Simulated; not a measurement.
# In3F4: a trial structure relaxed

Aim: relax a trial structure of In3F4 and see where it ends.

Method: DFT PBE, scalar-relativistic, plane waves, PAW.

1 further run of the same task is left out (it didn't finish).

### 1 The starting structure

It takes space group Pm-3m (No. 221, cubic). Conventional cell: a = 5.033 Å, b = 5.033 Å, c = 5.033 Å, α = 90.00°, β = 90.00°, γ = 90.00°. In (site symmetry 4/mmm) is surrounded by 4 F at 2.52 Å. F (site symmetry m-3m) has 6 F at 2.52 Å as nearest neighbours. F (site symmetry 4/mmm) is surrounded by 4 In at 2.52 Å and 2 F at 2.52 Å.

Structure file:

```
In F
1.0
     5.03270    0.00000    0.00000
     0.00000    5.03270    0.00000
     0.00000    0.00000    5.03270
In F
3 4
Direct
  0.00000 0.50000 0.50000
  0.50000 0.00000 0.50000
  0.50000 0.50000 0.00000
  0.00000 0.00000 0.00000
  0.50000 0.00000 0.00000
  0.00000 0.50000 0.00000
  0.00000 0.00000 0.50000
```

A structure generator made this guess: random cell by space group and Wyckoff sites (Pm-3m, No. 221). Its size is a rough estimate.

### 2 The guess as it stands, on a coarse mesh

Input file input.yaml:

```yaml
crystal:
  lattice:
    - [5.03270222, 0.0, 0.0]
    - [0.0, 5.03270222, 0.0]
    - [0.0, 0.0, 5.03270222]
  atoms:
    - { symbol: In, position: [0.0, 0.5, 0.5] }
    - { symbol: In, position: [0.5, 0.0, 0.5] }
    - { symbol: In, position: [0.5, 0.5, 0.0] }
    - { symbol: F, position: [0.0, 0.0, 0.0] }
    - { symbol: F, position: [0.5, 0.0, 0.0] }
    - { symbol: F, position: [0.0, 0.5, 0.0] }
    - { symbol: F, position: [0.0, 0.0, 0.5] }
basis:
  ecutwfc: 420
kpoints:
  mp_grid: { grid: [4, 4, 4] }
hamiltonian:
  xc: pbe
scf:
  occupations: { method: gaussian, width: 0.1 }
  lower_state_search: "off"
output:
  forces: true
  stress: true
  eigenvalues: true
```

Command:

```
$ dft run input.yaml --threads 1 --pin off --max-ram 2048MiB --backend cpu --events-out ev --progress --plain --runs-dir out
```

Output (excerpt; [...] marks lines left out):

```text
[...]
SCF converged after 7 iterations
Free energy (F): -20024.266116 eV
[...]
E sigma→0 (E₀):  -20024.244679 eV
Entropy (-TS):   -0.042873 eV (-6.125 meV/atom)
Fermi energy:    5.862338 eV
[...]
--- Forces (eV/Å), atoms counted from 1 ---
  atom   1  In     0.00000000    -0.00000000    -0.00000000
  atom   2  In     0.00000000    -0.00000000     0.00000000
  atom   3  In     0.00000000     0.00000000     0.00000000
  atom   4  F     -0.00000000     0.00000000     0.00000000
  atom   5  F      0.00000000    -0.00000000    -0.00000000
  atom   6  F      0.00000000    -0.00000000    -0.00000000
  atom   7  F      0.00000000     0.00000000    -0.00000000
[...]
--- Stress (GPa, compression-positive) ---
       -0.955575      -0.000000       0.000000
       -0.000000      -0.955575       0.000000
        0.000000       0.000000      -0.955575
  P = ⅓ Tr σ = -0.9556 GPa (-9.556 kbar)
--- Band table (eV; the first three rows and the last of 10) ---
[...]
```

Wall time 1.4 s (1 thread of Intel Xeon 6975P-C (Granite Rapids), shared host); peak memory 0.43 GiB.

The probe gives pressure -1.0 GPa, largest force 0.00 eV/Å, gap on this mesh none (metal). A cheap, loose relaxation comes first.

### 3 A loose first relaxation

Edit input.yaml of step 2 so:

```diff
@@ -26 +26,6 @@
   eigenvalues: true
+relax:
+  adjacent_minimum: "off"
+  f_tol: 0.04
+  max_steps: 70
+  cell: { stress_tol: 0.4 }
```

Command:

```
$ dft run input.yaml --threads 1 --pin off --max-ram 2048MiB --backend cpu --events-out ev --progress --plain --runs-dir out
```

Output (excerpt; [...] marks lines left out):

```text
Warning: RAYON_NUM_THREADS=1 ignored (pool sized by the plan → 1); use --threads N
[...]
Pseudopotentials: kind: paw
Pseudopotential: In, paw, valence charge 13, recommended cutoff 420 eV (normal), In.paw
Pseudopotential: F, paw, valence charge 7, recommended cutoff 420 eV (normal), F.paw
Functional definition: PBE
[...]
Crystal: 7 atoms, lattice volume = 127.469 Å³
Basis set: ecut = 420 eV, 2517 PW (Γ), exchange–correlation on 72×72×72 points (8 copies of the dense FFT grid, shifted against one another)
Bands: 41, of which v1, the nominal top of the filled ones, is band 34 counted from 1 (33 counted from 0)
Symmetry: 48 space group operations
Space group: Pm-3m (ITA 221), of the structure as read, at distance tolerance 5.0e-5 Å
k-points: 10 of 64
[...]
SCF iter   1: F=—  HF=-20024.290811 eV  |F-HF|=—  |Δ(HF+E_count)|=         —  Δρ=1.38e-2  dr2=2.86e-1  ethr=1.77e-3  ⟨swp⟩=6.5  Hψ=1567  notcnv=0  defer=1
[...]
  P = ⅓ Tr σ = 0.0955 GPa (0.955 kbar)
--- Band table (eV; the first three rows and the last of 10) ---
[...]
--- Relaxed structure (2 steps of the walk, 2 accepted, 1 SCFs on fresh bases) ---
  F+E_penalty+E_count = -20024.27533545 eV   max|allowed force component| = 2.454e-29 eV/Å   (the final SCF, on the basis selected at the relaxed cell)
  cell:  # Å, volume = 124.0811 Å³
    - [4.987717227400187, -2.527783052008247e-34, 6.419766481290786e-35]
    - [-2.527783052008247e-34, 4.987717227400187, 0.0]
    - [6.419766481290786e-35, 0.0, 4.987717227400187]
  atoms:
    - { symbol: In, position: [1.1480492150321794e-33, 0.5, 0.5] }
    - { symbol: In, position: [0.5, -3.316586621204074e-34, 0.5] }
    - { symbol: In, position: [0.5, 0.5, 3.644600682641838e-36] }
    - { symbol: F, position: [-1.1990736245891651e-33, 1.2756102389246438e-34, 3.644600682641839e-36] }
    - { symbol: F, position: [0.5, -2.8063425256342165e-34, -4.737980887434392e-35] }
    - { symbol: F, position: [1.7858543344945012e-34, 0.5, 5.466901023962759e-35] }
    - { symbol: F, position: [-3.8268307167739315e-34, -5.102440955698578e-35, 0.5] }
```

It took 5.4 s on 1 thread of Intel Xeon 6975P-C (Granite Rapids), shared host; peak memory 0.45 GiB.

Step by step:

| step | E - E(step 1) (eV/cell) | largest force component (eV/Å) | pressure (GPa) | volume (Å³) |
| --- | --- | --- | --- | --- |
| 1 | 0.0000 | 0.0000 | -0.96 | 127.47 |
| 2 | -0.0165 | 0.0000 | 0.22 | 124.08 |
| 3 | -0.0092 | 0.0000 | 0.10 | 124.08 |

Step 1 is the start. Step 3 repeats the geometry before it on a plane-wave basis chosen anew for that cell, so its energy need not be comparable with the rows above.

|  | before | after | change |
| --- | --- | --- | --- |
| a (Å) | 5.033 | 4.988 | -0.9 % |
| b (Å) | 5.033 | 4.988 | -0.9 % |
| c (Å) | 5.033 | 4.988 | -0.9 % |
| volume (Å³/atom) | 18.21 | 17.73 | -2.7 % |
| shortest distance (Å) | 2.516 | 2.494 | -0.9 % |
| space group (0.01 Å) | Pm-3m | Pm-3m | same |

The run keeps the 48 symmetry operations of the start, so it could not have lowered the symmetry.

### 4 Final relaxation

The end of the coarse run is made exact in the group found at a tolerance of 0.06 Å and reduced to its primitive cell.

Input file input.yaml:

```yaml
crystal:
  lattice:
    - [4.9877172274, 0.0, 0.0]
    - [0.0, 4.9877172274, 0.0]
    - [0.0, 0.0, 4.9877172274]
  atoms:
    - { symbol: In, position: [0.0, 0.5, 0.5] }
    - { symbol: In, position: [0.5, 0.0, 0.5] }
    - { symbol: In, position: [0.5, 0.5, 0.0] }
    - { symbol: F, position: [0.0, 0.0, 0.0] }
    - { symbol: F, position: [0.5, 0.0, 0.0] }
    - { symbol: F, position: [0.0, 0.5, 0.0] }
    - { symbol: F, position: [0.0, 0.0, 0.5] }
basis:
  ecutwfc: 420
kpoints:
  mp_grid: { grid: [8, 8, 8] }
hamiltonian:
  xc: pbe
scf:
  occupations: { method: gaussian, width: 0.1 }
output:
  forces: true
  stress: true
  eigenvalues: true
relax:
  adjacent_minimum: "off"
  f_tol: 0.01
  max_steps: 80
  cell: { stress_tol: 0.05 }
```

Command:

```
$ dft run input.yaml --threads 1 --pin off --max-ram 2048MiB --backend cpu --events-out ev --progress --plain --runs-dir out
```

Output (excerpt; [...] marks lines left out):

```text
Warning: RAYON_NUM_THREADS=1 ignored (pool sized by the plan → 1); use --threads N
[...]
[... 4 set-up lines as earlier in the session ...]
[...]
Crystal: 7 atoms, lattice volume = 124.081 Å³
Basis set: ecut = 420 eV, 2469 PW (Γ), exchange–correlation on 72×72×72 points (8 copies of the dense FFT grid, shifted against one another)
Bands: 41, of which v1, the nominal top of the filled ones, is band 34 counted from 1 (33 counted from 0)
[... 2 set-up lines as earlier in the session ...]
k-points: 35 of 512
[...]
SCF iter   1: F=—  HF=-20024.334723 eV  |F-HF|=—  |Δ(HF+E_count)|=         —  Δρ=1.45e-2  dr2=2.98e-1  ethr=1.77e-3  ⟨swp⟩=6.4  Hψ=5483  notcnv=0  defer=7
[...]
  P = ⅓ Tr σ = -0.0366 GPa (-0.366 kbar)
--- Band table (eV; the first three rows and the last of 35) ---
[...]
--- Relaxed structure (3 steps of the walk, 3 accepted, 1 SCFs on fresh bases) ---
  F+E_penalty+E_count = -20024.30524908 eV   max|allowed force component| = 3.541e-29 eV/Å   (the final SCF, on the basis selected at the relaxed cell)
  cell:  # Å, volume = 123.1858 Å³
    - [4.975692967581003, 9.62964972193618e-35, 0.0]
    - [9.62964972193618e-35, 4.975692967581003, -3.2098832406453934e-35]
    - [0.0, -3.2098832406453934e-35, 4.975692967581003]
  atoms:
    - { symbol: In, position: [-2.9971395981170467e-34, 0.5, 0.5] }
    - { symbol: In, position: [0.5, 4.4129662794241445e-35, 0.5] }
    - { symbol: In, position: [0.5, 0.5, -2.7581039246448147e-35] }
    - { symbol: F, position: [5.424271051837268e-35, -7.354943799028536e-36, 2.3903567346915488e-35] }
    - { symbol: F, position: [0.5, 5.700081444286331e-35, -1.8387359497663313e-36] }
    - { symbol: F, position: [1.8295422700173492e-34, 0.5, -1.8387359497663316e-36] }
    - { symbol: F, position: [1.3146962040837132e-34, 4.4129662794124394e-35, 0.5] }
```

Run time: 20 s. Hardware: 1 thread of Intel Xeon 6975P-C (Granite Rapids), shared host; peak memory 0.51 GiB.

The steps of the relaxation:

```csv
step,energy from step 1 (eV/cell),largest force component (eV/Å),pressure (GPa),volume (Å³)
1,0.0000,0.0000,-0.34,124.08
2,-0.0037,0.0000,0.07,123.01
3,-0.0033,0.0000,0.00,123.19
4,-0.0011,0.0000,-0.04,123.19
```

Step 1 is the start. Step 4 repeats the geometry before it on a plane-wave basis chosen anew for that cell, so its energy need not be comparable with the rows above.

|  | before | after | change |
| --- | --- | --- | --- |
| a (Å) | 4.988 | 4.976 | -0.2 % |
| b (Å) | 4.988 | 4.976 | -0.2 % |
| c (Å) | 4.988 | 4.976 | -0.2 % |
| volume (Å³/atom) | 17.73 | 17.60 | -0.7 % |
| shortest distance (Å) | 2.494 | 2.488 | -0.2 % |
| space group (0.01 Å) | Pm-3m | Pm-3m | same |

The run keeps the 48 symmetry operations of the start, so it could not have lowered the symmetry.

### 5 Results

| quantity | value |
| --- | --- |
| symmetry at the end (tolerance 0.05 Å) | space group Pm-3m (No. 221) |
| conventional cell | a = 4.976 Å, b = 4.976 Å, c = 4.976 Å, α = 90.00°, β = 90.00°, γ = 90.00° |
| volume | 17.60 Å³/atom |
| energy over the elements (uncorrected; H, N, O, F and Cl as molecules) | -1.20 eV/atom |
| gap on the mesh | none (metal) |

What this shows: The space group Pm-3m (No. 221) is kept, and the volume per atom shrinks by 3.4 % from the first guess. A negative formation energy is needed for stability but isn't enough; other structures and compounds were not set against it here. No finished test with a distortion of lower symmetry is shown, so the end may be a saddle point. Spin polarisation is off in the runs that give these values; a magnetic solution could lie lower.
